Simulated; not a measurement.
# PaTe (zincblende): the equilibrium volume

Aim: the volume at which the pressure of PaTe (zincblende) vanishes. The cell was built by placing the elements on the sites of a structure type; the runs don't test whether it is the stable form.

Computed with an electronic-structure code (DFT PBE, scalar-relativistic, plane waves, PAW, unless a step's input says otherwise).

2 further runs of the same task are left out: 2 that didn't finish.

### Step 1. Starting point

The structure is cubic, space group F-43m (No. 216). Conventional cell: a = 7.236 Å, b = 7.236 Å, c = 7.236 Å, α = 90.00°, β = 90.00°, γ = 90.00°. Pa (site symmetry -43m) has 4 Te at 3.13 Å as nearest neighbours. Te (site symmetry -43m) has 4 Pa at 3.13 Å as nearest neighbours.

As a file:

```cif
data_structure
_symmetry_space_group_name_H-M 'P 1'
_symmetry_Int_Tables_number 1
_cell_length_a 5.1167
_cell_length_b 5.1167
_cell_length_c 5.1167
_cell_angle_alpha 60.000
_cell_angle_beta 60.000
_cell_angle_gamma 60.000
_cell_volume 94.72
loop_
_atom_site_label
_atom_site_type_symbol
_atom_site_fract_x
_atom_site_fract_y
_atom_site_fract_z
_atom_site_occupancy
Pa1 Pa 0.00000 0.00000 0.00000 1
Te1 Te 0.25000 0.25000 0.25000 1
```

The moments start at Pa 2.00 μB.

### Step 2. The first run (PBE, 4×4×4 mesh)

File input.yaml:

```yaml
crystal:
  lattice:
    - [0.0, 3.6180313462, 3.6180313462]
    - [3.6180313462, 0.0, 3.6180313462]
    - [3.6180313462, 3.6180313462, 0.0]
  atoms:
    - { symbol: Pa, position: [0.0, 0.0, 0.0], spin: 2.0 }
    - { symbol: Te, position: [0.25, 0.25, 0.25] }
basis:
  ecutwfc: 420
  ecutrho_ratio: 4
kpoints:
  mp_grid: { grid: [4, 4, 4] }
hamiltonian:
  xc: pbe
scf:
  occupations: { method: gaussian, width: 0.05 }
output:
  forces: true
  stress: true
  eigenvalues: true
  populations: true
magnetization:
  spin_polarized: true
```

Command:

```sh
dft run input.yaml --threads 2 --pin off --max-ram 3072MiB --backend cpu --events-out ev --progress --plain --runs-dir out
```

What it wrote (excerpt; [...] marks lines left out):

```text
Warning: RAYON_NUM_THREADS=2 ignored (pool sized by the plan → 2); use --threads N
Pa: projections on atomic orbitals take those of the free atom [Xe 4f14 5d10] 5f2 6s2 6p6 6d1 7s2, of charge +0.00 (hamiltonian.pseudopotentials.projection_atoms); the dataset's partial waves leave at most 6.5e-5 of an orbital's norm unspanned inside its sphere
band count auto-derived: 24 (N_el = 29.0; filled up to band 15; 20 by the electrons, moments and atoms)
[...]
Pseudopotentials: kind: paw
Pseudopotential: Pa, paw, valence charge 13, recommended cutoff 420 eV (normal), Pa.paw
Pseudopotential: Te, paw, valence charge 16, recommended cutoff 420 eV (normal), Te.paw
Functional definition: PBE
[...]
Crystal: 2 atoms, lattice volume = 94.721 Å³
Basis set: ecut = 420 eV, 1837 PW (Γ), exchange–correlation on 72×72×72 points (8 copies of the dense FFT grid, shifted against one another)
Bands: 24, of which v1, the nominal top of the filled ones, is band 15 counted from 1 (14 counted from 0)
Symmetry: 24 space group operations
Space group: F-43m (ITA 216), of the structure as read, at distance tolerance 4.6e-5 Å
Magnetic group: BNS 216.74 (UNI 1576), of the structure as read, at distance tolerance 4.6e-5 Å
k-points: 8 of 64 (time reversal used)
[...]
Starting moments: Σ|m| = 2 μB on 1 of 2 sites
[...]
an SCF from an earlier converged SCF that another search, or another magnetic order, replaced, along what its orbitals showed of its open shells (or to have them read), with 18 of the crystal's symmetry operations given up (13 k-points in place of 8), reached no lower state that the run [...]
SCF converged after 2 iterations
Stability not told: the lowest value that the SCF's own minimisation read on its close, 1.2e-1 (residual 1.8e-3), is positive but too near zero to vouch for directions that it does not look along: no lower mode is shown, and none is ruled out
Magnetization: 2.9631 μB (15.9816 up, 13.0184 down)
Absolute magnetization: 3.0414 μB (∫|ρ↑−ρ↓|, with the PAW one-centre terms)
Spin contamination: 0.0090 ħ² per cell (⟨S²⟩ above its minimum at these occupations)
Per-site moments (μB) at R_I (Å): [(1.8729634238341586, 1.2924891612177645), (-0.0025687986170262584, 1.2924891612177645)]
Free energy (F): -20627.055817 eV
[...]
E sigma→0 (E₀):  -20627.051503 eV
Entropy (-TS):   -0.008629 eV (-4.314 meV/atom)
Fermi energy:    8.228764 eV
[...]
--- Forces (eV/Å), atoms counted from 1 ---
  atom   1  Pa     0.00981449    -0.00000000     0.00000000
  atom   2  Te    -0.00972091     0.00000000     0.00000000
[...]
--- Stress (GPa, compression-positive) ---
       -2.694929      -0.000000      -0.000000
        0.000000      -2.814185      -0.044298
       -0.000000      -0.044298      -2.814185
  P = ⅓ Tr σ = -2.7744 GPa (-27.744 kbar)
--- Band table (eV; the first three rows and the last of 36) ---
[... band rows left out ...]
[...]
--- Löwdin populations: 2 sites ---
  site symbol       q [e]    m [muB]
     0     Pa     12.9581     2.9742
     1     Te     15.9387    -0.0854
  spilling = 0.003559 (of n_electrons = 29.000000)
```

Wall time 50 s (2 threads of Arm Neoverse V1, shared host); peak memory 0.5 GiB.

Read off: volume 47.361 Å³/atom, pressure -2.77 GPa, no gap, moments in the atoms' spheres Pa 1.87 μB.

### Step 3. Next volume: 46.485 Å³/atom (PBE, 4×4×4 mesh)

File input.yaml:

```yaml
crystal:
  lattice:
    - [0.0, 3.5955857531, 3.5955857531]
    - [3.5955857531, 0.0, 3.5955857531]
    - [3.5955857531, 3.5955857531, 0.0]
  atoms:
    - { symbol: Pa, position: [0.0, 0.0, 0.0], spin: 2.06 }
    - { symbol: Te, position: [0.25, 0.25, 0.25] }
basis:
  ecutwfc: 420
  ecutrho_ratio: 4
kpoints:
  mp_grid: { grid: [4, 4, 4] }
hamiltonian:
  xc: pbe
scf:
  occupations: { method: gaussian, width: 0.05 }
output:
  forces: true
  stress: true
  eigenvalues: true
  populations: true
magnetization:
  spin_polarized: true
```

Command:

```sh
dft run input.yaml --threads 2 --pin off --max-ram 3072MiB --backend cpu --events-out ev --progress --plain --runs-dir out
```

What it wrote (excerpt; [...] marks lines left out):

```text
Warning: RAYON_NUM_THREADS=2 ignored (pool sized by the plan → 2); use --threads N
Pa: projections on atomic orbitals take those of the free atom [Xe 4f14 5d10] 5f2 6s2 6p6 6d1 7s2, of charge +0.00 (hamiltonian.pseudopotentials.projection_atoms); the dataset's partial waves leave at most 6.5e-5 of an orbital's norm unspanned inside its sphere
band count auto-derived: 24 (N_el = 29.0; filled up to band 15; 20 by the electrons, moments and atoms)
[...]
[... 4 set-up lines as earlier in the session ...]
[...]
Crystal: 2 atoms, lattice volume = 92.969 Å³
Basis set: ecut = 420 eV, 1837 PW (Γ), exchange–correlation on 72×72×72 points (8 copies of the dense FFT grid, shifted against one another)
[...]
Absolute magnetization: 3.0399 μB (∫|ρ↑−ρ↓|, with the PAW one-centre terms)
Spin contamination: 0.0089 ħ² per cell (⟨S²⟩ above its minimum at these occupations)
Per-site moments (μB) at R_I (Å): [(1.8510456292887172, 1.2844707990138757), (0.0001882275566644318, 1.2844707990138757)]
Free energy (F): -20627.084811 eV
[...]
E sigma→0 (E₀):  -20627.079431 eV
Entropy (-TS):   -0.010760 eV (-5.380 meV/atom)
Fermi energy:    8.414659 eV
[...]
--- Forces (eV/Å), atoms counted from 1 ---
  atom   1  Pa    -0.03920026     0.00000000     0.00000000
  atom   2  Te     0.03923780     0.00000000     0.00000000
[...]
--- Stress (GPa, compression-positive) ---
       -2.239143       0.000000       0.000000
        0.000000      -2.426878      -0.013470
        0.000000      -0.013478      -2.374653
  P = ⅓ Tr σ = -2.3469 GPa (-23.469 kbar)
--- Band table (eV; the first three rows and the last of 48) ---
[... band rows left out ...]
[...]
--- Löwdin populations: 2 sites ---
  site symbol       q [e]    m [muB]
     0     Pa     12.9870     2.9729
     1     Te     15.9093    -0.0848
  spilling = 0.003579 (of n_electrons = 29.000000)
```

It took 80 s on 2 threads of Arm Neoverse V1, shared host; peak memory 0.58 GiB.

In short: volume 46.485 Å³/atom, pressure -2.35 GPa, no gap, moments in the atoms' spheres Pa 1.85 μB.

### Step 4. Stepping to 44.160 Å³/atom (PBE, 4×4×4 mesh)

File input.yaml:

```yaml
crystal:
  lattice:
    - [0.0, 3.5346318463, 3.5346318463]
    - [3.5346318463, 0.0, 3.5346318463]
    - [3.5346318463, 3.5346318463, 0.0]
  atoms:
    - { symbol: Pa, position: [0.0, 0.0, 0.0], spin: 2.04 }
    - { symbol: Te, position: [0.25, 0.25, 0.25] }
basis:
  ecutwfc: 420
  ecutrho_ratio: 4
kpoints:
  mp_grid: { grid: [4, 4, 4] }
hamiltonian:
  xc: pbe
scf:
  occupations: { method: gaussian, width: 0.05 }
output:
  forces: true
  stress: true
  eigenvalues: true
  populations: true
magnetization:
  spin_polarized: true
```

Command:

```sh
dft run input.yaml --threads 2 --pin off --max-ram 3072MiB --backend cpu --events-out ev --progress --plain --runs-dir out
```

What it wrote (excerpt; [...] marks lines left out):

```text
Warning: RAYON_NUM_THREADS=2 ignored (pool sized by the plan → 2); use --threads N
Pa: projections on atomic orbitals take those of the free atom [Xe 4f14 5d10] 5f2 6s2 6p6 6d1 7s2, of charge +0.00 (hamiltonian.pseudopotentials.projection_atoms); the dataset's partial waves leave at most 6.5e-5 of an orbital's norm unspanned inside its sphere
band count auto-derived: 24 (N_el = 29.0; filled up to band 15; 20 by the electrons, moments and atoms)
[...]
[... 4 set-up lines as earlier in the session ...]
[...]
Crystal: 2 atoms, lattice volume = 88.321 Å³
Basis set: ecut = 420 eV, 1759 PW (Γ), exchange–correlation on 72×72×72 points (8 copies of the dense FFT grid, shifted against one another)
[...]
Absolute magnetization: 3.0303 μB (∫|ρ↑−ρ↓|, with the PAW one-centre terms)
Spin contamination: 0.0088 ħ² per cell (⟨S²⟩ above its minimum at these occupations)
Per-site moments (μB) at R_I (Å): [(1.787006311663013, 1.2626959009175338), (0.008279101119553762, 1.2626959009175338)]
Free energy (F): -20627.134579 eV
[...]
E sigma→0 (E₀):  -20627.130796 eV
Entropy (-TS):   -0.007567 eV (-3.783 meV/atom)
Fermi energy:    8.946370 eV
[...]
--- Forces (eV/Å), atoms counted from 1 ---
  atom   1  Pa     0.06031671    -0.06031671     0.06031671
  atom   2  Te    -0.06031661     0.06031661    -0.06031661
[...]
--- Stress (GPa, compression-positive) ---
       -0.902777       0.052313      -0.052313
        0.052313      -0.902777       0.052313
       -0.052313       0.052313      -0.902777
  P = ⅓ Tr σ = -0.9028 GPa (-9.028 kbar)
--- Band table (eV; the first three rows and the last of 26) ---
[... band rows left out ...]
[...]
--- Löwdin populations: 2 sites ---
  site symbol       q [e]    m [muB]
     0     Pa     13.0687     2.9646
     1     Te     15.8265    -0.0811
  spilling = 0.003614 (of n_electrons = 29.000000)
```

It took 38 s on 2 threads of Arm Neoverse V1, shared host; peak memory 0.46 GiB.

Read off: volume 44.160 Å³/atom, pressure -0.90 GPa, metallic, moments in the atoms' spheres Pa 1.79 μB.

### Step 5. Next volume: 42.987 Å³/atom (PBE, 4×4×4 mesh)

File input.yaml:

```yaml
crystal:
  lattice:
    - [0.0, 3.5030402454, 3.5030402454]
    - [3.5030402454, 0.0, 3.5030402454]
    - [3.5030402454, 3.5030402454, 0.0]
  atoms:
    - { symbol: Pa, position: [0.0, 0.0, 0.0], spin: 1.97 }
    - { symbol: Te, position: [0.25, 0.25, 0.25] }
basis:
  ecutwfc: 420
  ecutrho_ratio: 4
kpoints:
  mp_grid: { grid: [4, 4, 4] }
hamiltonian:
  xc: pbe
scf:
  occupations: { method: gaussian, width: 0.05 }
output:
  forces: true
  stress: true
  eigenvalues: true
  populations: true
magnetization:
  spin_polarized: true
```

Command:

```sh
dft run input.yaml --threads 2 --pin off --max-ram 3072MiB --backend cpu --events-out ev --progress --plain --runs-dir out
```

What it wrote (excerpt; [...] marks lines left out):

```text
Warning: RAYON_NUM_THREADS=2 ignored (pool sized by the plan → 2); use --threads N
Pa: projections on atomic orbitals take those of the free atom [Xe 4f14 5d10] 5f2 6s2 6p6 6d1 7s2, of charge +0.00 (hamiltonian.pseudopotentials.projection_atoms); the dataset's partial waves leave at most 6.5e-5 of an orbital's norm unspanned inside its sphere
band count auto-derived: 24 (N_el = 29.0; filled up to band 15; 20 by the electrons, moments and atoms)
[...]
[... 4 set-up lines as earlier in the session ...]
[...]
Crystal: 2 atoms, lattice volume = 85.974 Å³
Basis set: ecut = 420 eV, 1687 PW (Γ), exchange–correlation on 72×72×72 points (8 copies of the dense FFT grid, shifted against one another)
[...]
Absolute magnetization: 3.0161 μB (∫|ρ↑−ρ↓|, with the PAW one-centre terms)
Spin contamination: 0.0085 ħ² per cell (⟨S²⟩ above its minimum at these occupations)
Per-site moments (μB) at R_I (Å): [(1.753472487566045, 1.2514102602357156), (0.01290963990617085, 1.2514102602357156)]
Free energy (F): -20627.140593 eV
[...]
E sigma→0 (E₀):  -20627.136783 eV
Entropy (-TS):   -0.007621 eV (-3.811 meV/atom)
Fermi energy:    9.239593 eV
[...]
--- Forces (eV/Å), atoms counted from 1 ---
  atom   1  Pa     0.05467963    -0.05488577     0.05488577
  atom   2  Te    -0.05467449     0.05487757    -0.05487757
[...]
--- Stress (GPa, compression-positive) ---
        0.104797       0.039025      -0.039025
        0.039044       0.105244       0.038922
       -0.039044       0.038922       0.105244
  P = ⅓ Tr σ = 0.1051 GPa (1.051 kbar)
--- Band table (eV; the first three rows and the last of 48) ---
[... band rows left out ...]
[...]
--- Löwdin populations: 2 sites ---
  site symbol       q [e]    m [muB]
     0     Pa     13.1112     2.9510
     1     Te     15.7834    -0.0778
  spilling = 0.003633 (of n_electrons = 29.000000)
```

Run time: 85 s. Hardware: 2 threads of Arm Neoverse V1, shared host; peak memory 0.56 GiB.

Read off: volume 42.987 Å³/atom, pressure 0.11 GPa, a metal on this mesh, moments in the atoms' spheres Pa 1.75 μB.

(Part 1 of 2 ends here.)
